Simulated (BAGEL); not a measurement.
# B2H2OF2 (SMILES BOB(F)F): HF/6-31G(d) (density fitting with qzvpp-jkfit, spherical functions)

Aim: the vertical ionisation energy of B2H2OF2 at HF/6-31G* (density fitting with qzvpp-jkfit, spherical functions), from 2 runs. 

The results are computed with BAGEL 1.2.2.

**1. The molecule**

B2H2OF2 has 7 atoms, charge 0, and is taken as a singlet. SMILES: `BOB(F)F`. The coordinates come from a GFN2-xTB relaxation.

Bond lengths: B1–O2 1.312 Å, O2–B3 1.293 Å, B3–F4 1.327 Å, B3–F5 1.327 Å, B1–H6 1.175 Å, B1–H7 1.175 Å. Angles: B1–O2–B3 179.8°, O2–B3–F4 122.4°, O2–B3–F5 122.3°, F4–B3–F5 115.3°, O2–B1–H6 118.8°, O2–B1–H7 118.8°, H6–B1–H7 122.4°.

**2. The energy at HF/6-31G(d) (density fitting with qzvpp-jkfit, spherical functions)**

Contents of calc.json:

```json
{ "bagel" : [

{
  "title" : "molecule",
  "basis" : "6-31gs.json",
  "df_basis" : "qzvpp-jkfit",
  "angstrom" : "true",
  "geometry" : [
    { "atom" : "B", "xyz" : [      -0.505170,       1.206810,       0.312310 ] },
    { "atom" : "O", "xyz" : [      -0.012080,       0.030090,       0.005910 ] },
    { "atom" : "B", "xyz" : [       0.472540,      -1.130780,      -0.292770 ] },
    { "atom" : "F", "xyz" : [      -0.297330,      -2.193530,      -0.489200 ] },
    { "atom" : "F", "xyz" : [       1.776020,      -1.343350,      -0.425070 ] },
    { "atom" : "H", "xyz" : [      -0.651450,       1.482430,       1.445270 ] },
    { "atom" : "H", "xyz" : [      -0.782520,       1.948330,      -0.556450 ] }
  ]
},

{
  "title" : "hf"
},

{
  "title" : "print",
  "file" : "orbitals.molden",
  "orbitals" : "true"
}

]}
```

The basis set 6-31G* is read from a file made from the Basis Set Exchange's data (not shown).

Started as:

```bash
$ BAGEL_NUM_THREADS=1 BAGEL calc.json > calc.out
```

Output:

```text
* using 1 threads per process

  ===============================================================
  ===============================================================

  *** Geometry ***

  { "atom" : "B", "xyz" : [     -0.954633,      2.280540,      0.590180 ] },
  { "atom" : "O", "xyz" : [     -0.022828,      0.056862,      0.011168 ] },
  { "atom" : "B", "xyz" : [      0.892971,     -2.136865,     -0.553255 ] },
  { "atom" : "F", "xyz" : [     -0.561872,     -4.145171,     -0.924454 ] },
  { "atom" : "F", "xyz" : [      3.356191,     -2.538564,     -0.803266 ] },
  { "atom" : "H", "xyz" : [     -1.231062,      2.801387,      2.731164 ] },
  { "atom" : "H", "xyz" : [     -1.478748,      3.681810,     -1.051538 ] },

  Number of auxiliary basis functions:      417

  Since a DF basis is specified, we compute 2- and 3-index integrals:
    o Being stored without compression. Storage requirement is 0.018 GB

  Number of basis functions:       74
  Number of electrons      :       38

    * METHOD: MOLECULE                             0.14

  *** RHF ***

  === Nuclear Repulsion ===
   154.2566924241

      * DIIS with orbital gradients will be used.

  === RHF iteration (6-31gs.json) ===
      0       -324.24534890          0.02511111           0.04
      1       -324.41425157          0.01494813           0.04
      2       -324.48237742          0.00123209           0.04
      3       -324.48316223          0.00021208           0.04
      4       -324.48317875          0.00008134           0.04
      5       -324.48318168          0.00001117           0.04
      6       -324.48318176          0.00000268           0.04
      7       -324.48318177          0.00000051           0.04
      8       -324.48318177          0.00000015           0.04
      9       -324.48318177          0.00000004           0.04
     10       -324.48318177          0.00000002           0.04
     11       -324.48318177          0.00000000           0.04
    * SCF iteration converged.

    * Permanent dipole moment:
           (    0.218095,    -0.515912,    -0.134189) a.u.

    * METHOD: HF                                   0.56

    * METHOD: PRINT                                0.01

  ===============================================================
```

Run time: 0.87 s. Hardware: 1 thread of Arm Neoverse V2, shared host; peak memory 0.091 GiB.

**3. The doublet cation at the same level**

Contents of hf.json:

```json
{ "bagel": [

{
  "title": "molecule",
  "basis": "6-31gs.json",
  "df_basis": "qzvpp-jkfit",
  "angstrom": "true",
  "geometry": [
    { "atom": "B", "xyz": [      -0.505170,       1.206810,       0.312310 ] },
    { "atom": "O", "xyz": [      -0.012080,       0.030090,       0.005910 ] },
    { "atom": "B", "xyz": [       0.472540,      -1.130780,      -0.292770 ] },
    { "atom": "F", "xyz": [      -0.297330,      -2.193530,      -0.489200 ] },
    { "atom": "F", "xyz": [       1.776020,      -1.343350,      -0.425070 ] },
    { "atom": "H", "xyz": [      -0.651450,       1.482430,       1.445270 ] },
    { "atom": "H", "xyz": [      -0.782520,       1.948330,      -0.556450 ] }
  ]
},

{ "title": "uhf", "charge": 1, "nopen": 1 },

{ "title": "print", "file": "orbitals.molden", "orbitals": "true" }

]}
```

The basis set 6-31G* is read from a file made from the Basis Set Exchange's data (not shown).

Started as:

```bash
$ BAGEL_NUM_THREADS=1 BAGEL hf.json > hf.out
```

Output:

```text
* using 1 threads per process

  ===============================================================
  ===============================================================

  *** Geometry ***

  { "atom" : "B", "xyz" : [     -0.954633,      2.280540,      0.590180 ] },
  { "atom" : "O", "xyz" : [     -0.022828,      0.056862,      0.011168 ] },
  { "atom" : "B", "xyz" : [      0.892971,     -2.136865,     -0.553255 ] },
  { "atom" : "F", "xyz" : [     -0.561872,     -4.145171,     -0.924454 ] },
  { "atom" : "F", "xyz" : [      3.356191,     -2.538564,     -0.803266 ] },
  { "atom" : "H", "xyz" : [     -1.231062,      2.801387,      2.731164 ] },
  { "atom" : "H", "xyz" : [     -1.478748,      3.681810,     -1.051538 ] },

  Number of auxiliary basis functions:      417

  Since a DF basis is specified, we compute 2- and 3-index integrals:
    o Being stored without compression. Storage requirement is 0.018 GB

  Number of basis functions:       74
  Number of electrons      :       38

    * METHOD: MOLECULE                             0.14

  *** Open-shell HF ***

  === Nuclear Repulsion ===
   154.2566924241

      * DIIS with orbital gradients will be used.

  === UHF iteration (6-31gs.json) ===
      0       -323.77510122          0.05124422           0.08
      1       -323.96633536          0.03194741           0.07
      2       -324.01980735          0.01893488           0.07
      3       -324.05041956          0.00141590           0.07
      4       -324.05106559          0.00078209           0.07
      5       -324.05139586          0.00058549           0.07
      6       -324.05178844          0.00047556           0.08
      7       -324.05237693          0.00031012           0.07
      8       -324.05256202          0.00017041           0.07
      9       -324.05264888          0.00008880           0.08
     10       -324.05267558          0.00002487           0.07
     11       -324.05268080          0.00001034           0.07
     12       -324.05268210          0.00000568           0.07
     13       -324.05268246          0.00000238           0.08
     14       -324.05268252          0.00000110           0.07
     15       -324.05268254          0.00000055           0.08
     16       -324.05268254          0.00000027           0.08
     17       -324.05268254          0.00000007           0.07
     18       -324.05268254          0.00000004           0.07
     19       -324.05268254          0.00000003           0.07
     20       -324.05268254          0.00000002           0.07
     21       -324.05268254          0.00000001           0.07
     22       -324.05268254          0.00000001           0.07
    * SCF iteration converged.

    * S^2 (UHF) is 0.7798

    * Permanent dipole moment:
           (    1.378797,    -3.292556,    -0.852079) a.u.

    * METHOD: UHF                                  1.82

    * METHOD: PRINT                                0.01

  ===============================================================
```

Run time: 2.1 s. Hardware: 1 thread of Arm Neoverse V2, shared host; peak memory 0.09 GiB.

**4. Outcome**

Level: HF/6-31G* (density fitting with qzvpp-jkfit, spherical functions).

| quantity | value |
| --- | --- |
| singlet B2H2OF2: total energy | -324.48318 Eh |
| singlet B2H2OF2: dipole moment | 1.46 D |
| singlet B2H2OF2: HOMO energy | -12.76 eV |
| singlet B2H2OF2: LUMO energy | 3.32 eV |
| singlet B2H2OF2: HOMO–LUMO gap | 16.07 eV |
| doublet cation: total energy | -324.05268 Eh |
| doublet cation: ⟨S²⟩ | 0.780 |
| vertical ionisation energy (to the doublet cation) | 11.714 eV |

**Reading.** The vertical ionisation energy comes to 11.71 eV (270 kcal/mol). The negative HOMO energy of the first species, 12.76 eV, lies 1.04 eV above that difference.
